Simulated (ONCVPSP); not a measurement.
# Actinium: generating and testing an ONCV potential

Do these settings give a usable potential? It is generated, then checked for transferability, scattering, ghosts and hardness.

Method: ONCVPSP 4.0.1, PBE, scalar-relativistic.

## Step 1: Settings

The settings as typed:

```
element                 : actinium (Ac, Z = 89)
type                    : optimised norm-conserving Vanderbilt (ONCV)
frozen core             : [Xe] 4f14
valence charge          : 21
reference configuration : 5d10 6s2 6p6 6d1 7s2
partial waves           : 6s+7s: rc 2.00 bohr, ncon 3, nbas 7, qcut 4.7 1/bohr, 2 projectors; 6p: rc 2.25 bohr, ncon 4, nbas 8, qcut 3.1 1/bohr, 1 projector; 5d+6d: rc 1.60 bohr, ncon 4, nbas 9, qcut 11.1 1/bohr, 2 projectors; f scattering state at 0.06 Ha: rc 1.60 bohr, ncon 5, nbas 8, qcut 7.4 1/bohr, local
local potential         : the f channel
core correction         : Teter function, fcfact 2, rcfact 1.5
```

The nodes and maxima of the atom's own shells, from an earlier all-electron run, set the scale for the radii.

All-electron outer shells of the reference configuration (PBE, scalar-relativistic, ld1.x):

```csv
shell,level (eV),outermost node (bohr),outermost maximum (bohr)
5p,-175.13,0.43,0.75
5d,-80.13,0.45,0.86
6s,-40.59,0.84,1.45
6p,-20.12,0.95,1.75
7s,-3.94,1.90,3.76
6d,-2.25,1.17,2.65
7p,-1.18,2.40,5.20
```

## Step 2: The generation run

The input, Ac.dat:

```
# ATOM AND REFERENCE CONFIGURATION
# atsym  z   nc   nv     iexc    psfile
  Ac 89.00   12    5        4      upf
#
#   n    l    f
    1    0    2.00
    2    0    2.00
    2    1    6.00
    3    0    2.00
    3    1    6.00
    3    2   10.00
    4    0    2.00
    4    1    6.00
    4    2   10.00
    4    3   14.00
    5    0    2.00
    5    1    6.00
    5    2   10.00
    6    0    2.00
    6    1    6.00
    6    2    1.00
    7    0    2.00
#
# PSEUDOPOTENTIAL AND OPTIMIZATION
# lmax
    3
#
#   l,   rc,      ep,       ncon, nbas, qcut
    0    2.00    0.00    3    7    4.70
    1    2.25    0.00    4    8    3.10
    2    1.60    0.00    4    9   11.10
    3    1.60    0.06    5    8    7.40
#
# LOCAL POTENTIAL
# lloc, lpopt,  rc(5),   dvloc0
    3    5    1.60    0.00
#
# VANDERBILT-KLEINMAN-BYLANDER PROJECTORs
# l, nproj, debl
    0    2    2.60
    1    1    3.40
    2    2    1.40
    3    0    2.80
#
# MODEL CORE CHARGE
# icmod, fcfact, rcfact
    3    2.00    1.50
#
# LOG DERIVATIVE ANALYSIS
# epsh1, epsh2, depsh
   -4.00    5.00    0.02
#
# OUTPUT GRID
# rlmax, drl
    6.00    0.01
#
# TEST CONFIGURATIONS
# ncnf
    4
# nvcnf
#   n    l    f
    5
    5    2   10.00
    6    0    2.00
    6    1    6.00
    6    2    1.00
    7    0    1.00
#
    5
    5    2   10.00
    6    0    2.00
    6    1    6.00
    6    2    1.00
    7    0    0.00
#
    5
    5    2   10.00
    6    0    2.00
    6    1    6.00
    6    2    0.00
    7    0    0.00
#
    5
    5    2   10.00
    6    0    2.00
    6    1    6.00
    6    2    0.00
    7    0    2.00
#
```

Command:

```console
$ oncvpsp.x < Ac.dat > Ac.out
```

What the program wrote to Ac.out (without the consistency checks and plot data):

```text
ONCVPSP  (Optimized Norm-Conservinng Vanderbilt PSeudopotential)
scalar-relativistic version 4.0.1

#   n    l    f        energy (Ha)
    1    0    2.00    -3.9367596E+03
    2    0    2.00    -7.2674669E+02
    2    1    6.00    -6.0996297E+02
    3    0    2.00    -1.8122699E+02
    3    1    6.00    -1.4853843E+02
    3    2   10.00    -1.1881101E+02
    4    0    2.00    -4.5031285E+01
    4    1    6.00    -3.4345182E+01
    4    2   10.00    -2.3124342E+01
    4    3   14.00    -1.1052745E+01
    5    0    2.00    -9.6571554E+00
    5    1    6.00    -6.4360339E+00
    5    2   10.00    -2.9446859E+00
    6    0    2.00    -1.4915869E+00
    6    1    6.00    -7.3944880E-01
    6    2    1.00    -8.2770368E-02
    7    0    2.00    -1.4497874E-01

Reference configufation results
  iterations    26
  all-electron total energy (Ha)   -2.57038766D+04

Begin loop to  construct optimized pseudo wave functions
and semi-local pseudopoentials for all angular momenta

Calculating optimized projector #   1

 for l=   0

    Fraction of norm inside rc  0.800071
    Optimizing pswf for qcut=   4.71 a_B^-1,  ecut=  11.08 Ha
    Residual kinetic energy error=  1.69D-04 Ha

    Energy error per electron        Cutoff
         Ha          eV             Ha
         0.01000     0.27211        7.42
         0.00100     0.02721        9.47
         0.00010     0.00272       14.62
         0.00001     0.00027       48.58

Calculating optimized projector #   2

 for l=   0

    Fraction of norm inside rc  0.048616
    Optimizing pswf for qcut=   4.71 a_B^-1,  ecut=  11.08 Ha
    Residual kinetic energy error=  6.57D-05 Ha

    Energy error per electron        Cutoff
         Ha          eV             Ha
         0.01000     0.27211        6.06
         0.00100     0.02721        8.66
         0.00010     0.00272       11.02
         0.00001     0.00027       21.32

Calculating optimized projector #   1

 for l=   1

    Fraction of norm inside rc  0.702425
    Optimizing pswf for qcut=   3.10 a_B^-1,  ecut=   4.81 Ha
    Residual kinetic energy error=  5.05D-03 Ha

    Energy error per electron        Cutoff
         Ha          eV             Ha
         0.01000     0.27211        2.99
         0.00100     0.02721       24.09
         0.00010     0.00272       39.89
         0.00001     0.00027       51.66

Calculating optimized projector #   1

 for l=   2

    Fraction of norm inside rc  0.955800
    Optimizing pswf for qcut=  11.10 a_B^-1,  ecut=  61.55 Ha
    Residual kinetic energy error=  1.42D-08 Ha

    Energy error per electron        Cutoff
         Ha          eV             Ha
         0.01000     0.27211       31.73
         0.00100     0.02721       38.95
         0.00010     0.00272       45.24
         0.00001     0.00027       50.42

Calculating optimized projector #   2

 for l=   2

    Fraction of norm inside rc  0.044151
    Optimizing pswf for qcut=  11.10 a_B^-1,  ecut=  61.55 Ha
    Residual kinetic energy error=  1.64D-09 Ha

    Energy error per electron        Cutoff
         Ha          eV             Ha
         0.01000     0.27211       23.76
         0.00100     0.02721       32.51
         0.00010     0.00272       39.72
         0.00001     0.00027       45.97

WARNING wellstate: moderately localized bound state found for n= 5 l=  3
WARNING scattering state with energy  0.05000000
WARNING will be used for the first projector

   Wellstate for l =  3  n =  5
     eigenvalue =   0.0500
     asymptotic potential =   0.5500
     half-point radius =  3.0468

Calculating optimized projector #   1

 for l=   3

    Fraction of norm inside rc  0.566318
    Optimizing pswf for qcut=   7.39 a_B^-1,  ecut=  27.29 Ha
    Residual kinetic energy error=  1.48D-02 Ha

    Energy error per electron        Cutoff
         Ha          eV             Ha
         0.01000     0.27211       29.25
         0.00100     0.02721       83.58
         0.00010     0.00272       99.40
         0.00001     0.00027      109.44

Construct Vanderbilt / Kleinmman-Bylander projectors

B matrix Hermiticity error, ll=   0
   1   2    1.1682E-04

  Orthonormal projector coefficients  1.1290E+01  1.1642E+00

B matrix Hermiticity error, ll=   2
   1   2    4.1385E-04

  Orthonormal projector coefficients -9.4596E+01 -2.7158E+00

Model core correction analysis
  based on d2Exc/dn_idn_j

d2excae - all-electron derivatives

   -2.498476D-02   -9.088904D-03   -4.427930D-03   -8.793097D-04
   -8.499451D-04
   -9.088707D-03   -2.400553D-02   -1.917615D-02   -4.798651D-03
   -1.555700D-03
   -4.427832D-03   -1.917606D-02   -2.098696D-02   -9.596428D-03
   -3.182762D-03
   -8.792991D-04   -4.798462D-03   -9.596299D-03   -1.637827D-02
   -1.598798D-02
   -8.499503D-04   -1.555406D-03   -3.181890D-03   -1.598486D-02
   -2.197228D-02

d2excps - pseudofunction derivatives with no core correction

   -3.790721D-02   -1.333974D-02   -7.183389D-03   -1.540947D-03
   -1.324218D-03
   -1.333964D-02   -2.401345D-02   -1.913758D-02   -4.900554D-03
   -1.534596D-03
   -7.183428D-03   -1.913760D-02   -2.012722D-02   -9.491656D-03
   -3.255528D-03
   -1.540982D-03   -4.900374D-03   -9.491538D-03   -1.640793D-02
   -1.600338D-02
   -1.324244D-03   -1.534312D-03   -3.254652D-03   -1.600026D-02
   -2.196847D-02

rms 2nd derivative error    2.969435E-03

rmatch, rhocmatch    0.8359   21.6651

Teter function model core charge with specified parameters

d2excps - pseudofunction derivatives with core correction

   -2.874289D-02   -1.172117D-02   -6.388546D-03   -1.148157D-03
   -1.112901D-03
   -1.172100D-02   -2.319390D-02   -1.877429D-02   -4.891332D-03
   -1.443165D-03
   -6.388522D-03   -1.877424D-02   -1.998495D-02   -9.493666D-03
   -3.211617D-03
   -1.148154D-03   -4.891142D-03   -9.493537D-03   -1.638699D-02
   -1.599924D-02
   -1.112911D-03   -1.442870D-03   -3.210742D-03   -1.599612D-02
   -2.195805D-02

rms 2nd derivative error    1.232949E-03

Pseudoatom total energy -159.139772

Diagnostic tests using Vanderbilt-Kleinman-Bylander pseudopotentials
  1 or more projectors used as specified by nproj input data

   l    rcore       rmatch      e in        delta e   norm test  slope test

   0   2.0020033   2.0627885  -1.4915869   0.0000521   1.0001357   1.0001872
   0   2.0020033   2.0627885  -0.1449787   0.0000017   1.0000230   1.0000421

   1   2.2564432   2.3249537  -0.7394488  -0.0000032   0.9999978   1.0000076

   2   1.6044992   1.6532153  -2.9446859  -0.0000042   1.0001690   1.0001790
   2   1.6044992   1.6532153  -0.0827704   0.0000150   1.0001420   1.0001121

   3   1.6044992   1.6532153   0.0500000   0.0000049   1.0000027   1.0000027

 Testing for bound ghosts
   n   l    E NL Schr. Eq   E Basis Diag.   E Cutoff

       0                      -11.801403     47.17  WARNING - GHOST(-)
   1   0       -1.491535       -1.490469     47.17
   2   0       -0.144977       -0.077827     47.17

       1                       -2.621329     43.71  WARNING - GHOST(-)
   2   1       -0.739452       -0.738997     43.71

       2                      -60.903648    173.19  WARNING - GHOST(-)
   3   2       -2.944690       -2.944681    173.19
   4   2       -0.082755        0.003361    173.19

 Testing for highly-localized positive-energy ghosts
       l    <radius>/rc     E Basis Diag.   E Cutoff

       2        0.356336       25.739607    173.19  WARNING - GHOST(+)

Test configuration 0

   n   l     f        eae           eps        diff
   1   0  2.0000-3936.75964276
   2   0  2.0000 -726.74668647
   2   1  6.0000 -609.96296862
   3   0  2.0000 -181.22699204
   3   1  6.0000 -148.53842503
   3   2 10.0000 -118.81100840
   4   0  2.0000  -45.03128508
   4   1  6.0000  -34.34518221
   4   2 10.0000  -23.12434158
   4   3 14.0000  -11.05274549
   5   0  2.0000   -9.65715540
   5   1  6.0000   -6.43603385
   5   2 10.0000   -2.94468589   -2.94469010   -4.21D-06
   6   0  2.0000   -1.49158693   -1.49153480    5.21D-05
   6   1  6.0000   -0.73944880   -0.73945201   -3.21D-06
   6   2  1.0000   -0.08277037   -0.08275536    1.50D-05
   7   0  2.0000   -0.14497874   -0.14497708    1.66D-06

    Total energies and differences
      AE_ref= -2.57038766D+04  AE_tst= -2.57038766D+04  dif=  0.00D+00
      PS_ref= -1.59139772D+02  PS_tst= -1.59139772D+02  dif= -1.71D-13
      PSP excitation error=  1.71D-13

Test configuration 1

   n   l     f        eae           eps        diff
   1   0  2.0000-3936.97444227
   2   0  2.0000 -726.96091656
   2   1  6.0000 -610.17719622
   3   0  2.0000 -181.44124361
   3   1  6.0000 -148.75267554
   3   2 10.0000 -119.02522792
   4   0  2.0000  -45.24551349
   4   1  6.0000  -34.55939204
   4   2 10.0000  -23.33852785
   4   3 14.0000  -11.26693063
   5   0  2.0000   -9.87109469
   5   1  6.0000   -6.64983989
   5   2 10.0000   -3.15813610   -3.15820710   -7.10D-05
   6   0  2.0000   -1.70407783   -1.70413367   -5.58D-05
   6   1  6.0000   -0.95085297   -0.95086204   -9.07D-06
   6   2  1.0000   -0.27369279   -0.27365108    4.17D-05
   7   0  1.0000   -0.31870128   -0.31871615   -1.49D-05

    Total energies and differences
      AE_ref= -2.57038766D+04  AE_tst= -2.57036466D+04  dif=  2.30D-01
      PS_ref= -1.59139772D+02  PS_tst= -1.58909665D+02  dif=  2.30D-01
      PSP excitation error= -7.19D-05

Test configuration 2

   n   l     f        eae           eps        diff
   1   0  2.0000-3937.22573634
   2   0  2.0000 -727.21147405
   2   1  6.0000 -610.42774363
   3   0  2.0000 -181.69177052
   3   1  6.0000 -149.00319744
   3   2 10.0000 -119.27572272
   4   0  2.0000  -45.49592035
   4   1  6.0000  -34.80975974
   4   2 10.0000  -23.58885545
   4   3 14.0000  -11.51725124
   5   0  2.0000  -10.12084807
   5   1  6.0000   -6.89931924
   5   2 10.0000   -3.40697541   -3.40731418   -3.39D-04
   6   0  2.0000   -1.95050922   -1.95071456   -2.05D-04
   6   1  6.0000   -1.19388860   -1.19388795    6.48D-07
   6   2  1.0000   -0.49092224   -0.49085803    6.42D-05

    Total energies and differences
      AE_ref= -2.57038766D+04  AE_tst= -2.57032332D+04  dif=  6.43D-01
      PS_ref= -1.59139772D+02  PS_tst= -1.58496102D+02  dif=  6.44D-01
      PSP excitation error= -2.12D-04

Test configuration 3

psatom: WARNING lschvkbb convergence error n,l,iter=   4   2   4
ea(ii),et,emin,emax -8.946911E-02 -9.841602E-02 -9.841602E-02 -9.841602E-02
run_config: WARNING for fully non-local PS atom, stg. 1
 WARNING no output for configuration 4

Test configuration 4

   n   l     f        eae           eps        diff
   1   0  2.0000-3937.02253006
   2   0  2.0000 -727.01123877
   2   1  6.0000 -610.22748561
   3   0  2.0000 -181.49118124
   3   1  6.0000 -148.80259698
   3   2 10.0000 -119.07534113
   4   0  2.0000  -45.29505581
   4   1  6.0000  -34.60892252
   4   2 10.0000  -23.38809589
   4   3 14.0000  -11.31647191
   5   0  2.0000   -9.92019761
   5   1  6.0000   -6.69887245
   5   2 10.0000   -3.20744947   -3.20803101   -5.82D-04
   6   0  2.0000   -1.75173024   -1.75137904    3.51D-04
   6   1  6.0000   -0.99307660   -0.99291625    1.60D-04
   7   0  2.0000   -0.34067319   -0.34065419    1.90D-05

    Total energies and differences
      AE_ref= -2.57038766D+04  AE_tst= -2.57036883D+04  dif=  1.88D-01
      PS_ref= -1.59139772D+02  PS_tst= -1.58951641D+02  dif=  1.88D-01
      PSP excitation error=  1.59D-04
```

Run time: 4.5 s. Hardware: 1 thread of Intel Xeon 6975P-C, shared host.

The projector energies used in the f channel were 0.050 Ha; the program set a typed value aside.

All-electron and pseudo partial waves u(r) = r·R(r), from the program's wave files:

```csv
r (bohr),5d AE,5d PS,6p AE,6p PS
0.113,0.3866,0.0129,-0.2074,0.0087
0.225,-0.4732,0.0938,0.2028,0.0333
0.338,-0.5609,0.2751,0.2202,0.0710
0.450,-0.0097,0.5318,-0.1257,0.1187
0.563,0.5876,0.8064,-0.3890,0.1763
0.675,0.9820,1.0252,-0.4372,0.2428
0.788,1.1615,1.1467,-0.3153,0.3184
0.900,1.1782,1.1605,-0.1056,0.3978
1.013,1.0976,1.0892,0.1293,0.4767
1.125,0.9707,0.9684,0.3451,0.5484
1.238,0.8277,0.8274,0.5257,0.6118
1.350,0.6899,0.6898,0.6617,0.6672
1.463,0.5640,0.5639,0.7568,0.7176
1.575,0.4559,0.4559,0.8139,0.7619
1.688,0.3640,0.3640,0.8403,0.7967
1.800,0.2889,0.2888,0.8417,0.8152
1.913,0.2273,0.2273,0.8240,0.8128
2.025,0.1782,0.1782,0.7928,0.7900
2.138,0.1389,0.1388,0.7518,0.7516
2.250,0.1080,0.1080,0.7053,0.7053
2.363,0.0836,0.0836,0.6552,0.6552
2.475,0.0647,0.0647,0.6045,0.6045
2.588,0.0498,0.0498,0.5538,0.5538
2.700,0.0384,0.0384,0.5050,0.5051
2.813,0.0295,0.0295,0.4582,0.4582
2.925,0.0227,0.0227,0.4145,0.4145
```

Densities times 4π (e/bohr³); a dash where the program caps the true core:

```
r (bohr)  pseudo valence  true core  model core
   0.113          0.2351          –       42.23
   0.338             7.1          –       34.38
   0.563           21.63      115.8       22.61
   0.788           22.98      28.46       11.78
   1.013            13.9      7.303       4.694
   1.238           6.955      1.567       1.337
   1.463           3.785      0.305      0.2349
   1.688           2.401    0.05658     0.01594
   1.913           1.595    0.01027   0.0001016
   2.138           1.012   0.001841   0.0008471
   2.363          0.6313  0.0003289   0.0001202
   2.588          0.4018   5.86e-05   1.445e-05
   2.813          0.2656  1.051e-05   3.651e-05
```

## Step 3: The configuration tests of the same run

1 test gave no usable energy difference (5d10 6s2 6p6 6d0 7s0).

Excitation and ionisation energies from 5d10 6s2 6p6 6d1 7s2, with the error of the potential.

| valence configuration | charge | ΔE all-electron (eV) | error AE − PS (meV) |
| --- | --- | --- | --- |
| 5d10 6s2 6p6 6d1 7s1 | +1 | 6.260 | -2.0 |
| 5d10 6s2 6p6 6d1 7s0 | +2 | 17.509 | -5.8 |
| 5d10 6s2 6p6 6d0 7s2 | +1 | 5.124 | +4.3 |

## Step 4: Scattering by logarithmic derivatives

Taken from the files of the generation run. The phase is arctan(r·R′/R) of the radial function R, unwrapped, with energies in Ha. A pole is an energy at which the radial function vanishes at the test radius. The pseudo phase is shifted by a multiple of π to meet the all-electron one at the reference energy. Levels narrower than the energy grid can be missing from the poles. The last column is the largest difference on the grid between −0.5 and +0.5 Ha.

| channel | radius (bohr) | reference (Ha) | poles AE | poles PS | window around the reference with phases within 0.05 rad (Ha) | largest difference near zero (rad) |
| --- | --- | --- | --- | --- | --- | --- |
| s | 2.03 | -0.14 | -0.56 | -0.56 | below 2.2 | 0.000 |
| p | 2.28 | -0.74 | 0.17 | -2.62, 0.14, 3.93 | -2.5 to 1.1 | 0.009 |
| d | 1.62 | -0.08 | -2.55 | -2.55 | the whole range | 0.001 |
| f | 1.62 | 0.05 | 1.50 | 1.58 | below 2.9 | 0.005 |

Phases (rad) along the scan:

```
E (Ha)    p AE    p PS    f AE    f PS
 -3.98   1.350   4.489   1.278   1.281
 -3.50   1.323   4.460   1.250   1.253
 -3.02   1.283   4.415   1.212   1.216
 -2.54   1.219   1.263   1.158   1.163
 -2.06   1.094   1.100   1.076   1.083
 -1.58   0.739   0.739   0.935   0.945
 -1.10  -0.532  -0.534   0.647   0.660
 -0.62  -1.283  -1.283  -0.013  -0.001
 -0.14  -1.496  -1.498  -0.826  -0.825
  0.34  -1.604  -1.613  -1.231  -1.230
  0.82  -1.689  -1.715  -1.421  -1.416
  1.30  -1.788  -1.876  -1.534  -1.524
  1.78  -1.957  -2.454  -1.617  -1.601
  2.26  -2.441  -4.125  -1.690  -1.664
  2.74  -3.748  -4.499  -1.767  -1.724
  3.22  -4.311  -4.619  -1.865  -1.790
  3.70  -4.486  -4.686  -2.015  -1.874
  4.18  -4.570  -4.739  -2.302  -1.994
  4.66  -4.621  -4.792  -2.928  -2.196
```

## Step 5: Plane-wave cutoff and ghosts

From the same output: the cutoffs (Ha) at which the residual kinetic energy of the hardest occupied pseudo-wave falls to 1 and 0.1 mHa per electron are 39 Ha and 45 Ha.

The program's own ghost test: GHOST(-) flagged for s at -321.1 eV, p at -71.3 eV, d at -1657.3 eV; GHOST(+) flagged for d at 700.4 eV.

Cutoff (Ha) at which the first wave of each channel reaches a given error (Ha per electron):

| error | s | p | d | f |
| --- | --- | --- | --- | --- |
| 1.0e-02 | 7.4 | 3.0 | 31.7 | 29.2 |
| 3.2e-03 | 8.5 | 7.5 | 35.5 | 51.5 |
| 1.0e-03 | 9.5 | 24.1 | 39.0 | 83.6 |
| 3.2e-04 | 10.8 | 36.5 | 42.2 | 92.8 |
| 1.0e-04 | 14.6 | 39.9 | 45.2 | 99.4 |
| 3.2e-05 | 33.7 | 43.1 | 47.9 | 104.8 |
| 1.0e-05 | 48.6 | 51.7 | 50.4 | 109.4 |

## Step 6: What came out

```
                                                quantity                                                 value
  cutoffs for 1 and 0.1 mHa per electron, occupied waves                                       39 Ha and 45 Ha
                                            bound ghosts     s at -321.13 eV, p at -71.33 eV, d at -1657.27 eV
                                          GHOST(+) flags                                           d at 700 eV
                            largest test error (AE − PS)  -5.8 meV, for 5d10 6s2 6p6 6d1 7s0 (1 test unsolved)
largest phase difference near zero energy, channels read                                             0.009 rad
 rms error of d²Exc/dn², without and with the model core                                     2.97 and 1.23 mHa
                 projector energies reset by the program                                           f: 0.050 Ha
```

What this shows: A bound ghost (s, p, d) makes it unfit for use: electrons can fall into a state that the atom doesn't have. The worst unpolarised test, 5d10 6s2 6p6 6d1 7s0, is off by 5.8 meV on 17.5 eV; by total energies transferability rates as good where solved. Atomic tests can pass in spite of a ghost, since they solve only for the levels asked. Of the tests 1 gave no usable energy difference, which is a warning in itself. By its cutoff, 39 Ha for the looser tolerance, it is hard. At the looser tolerance the 5d wave is the slowest; 6d needs 33 Ha. That counts occupied waves only; other projectors can need more. Near zero energy the phases of the channels with partial waves agree within 0.009 rad. The pseudo curves have a pole with no partner nearby in the atom's: p at -2.62 Ha. The program also flags highly localised states, GHOST(+) (d).
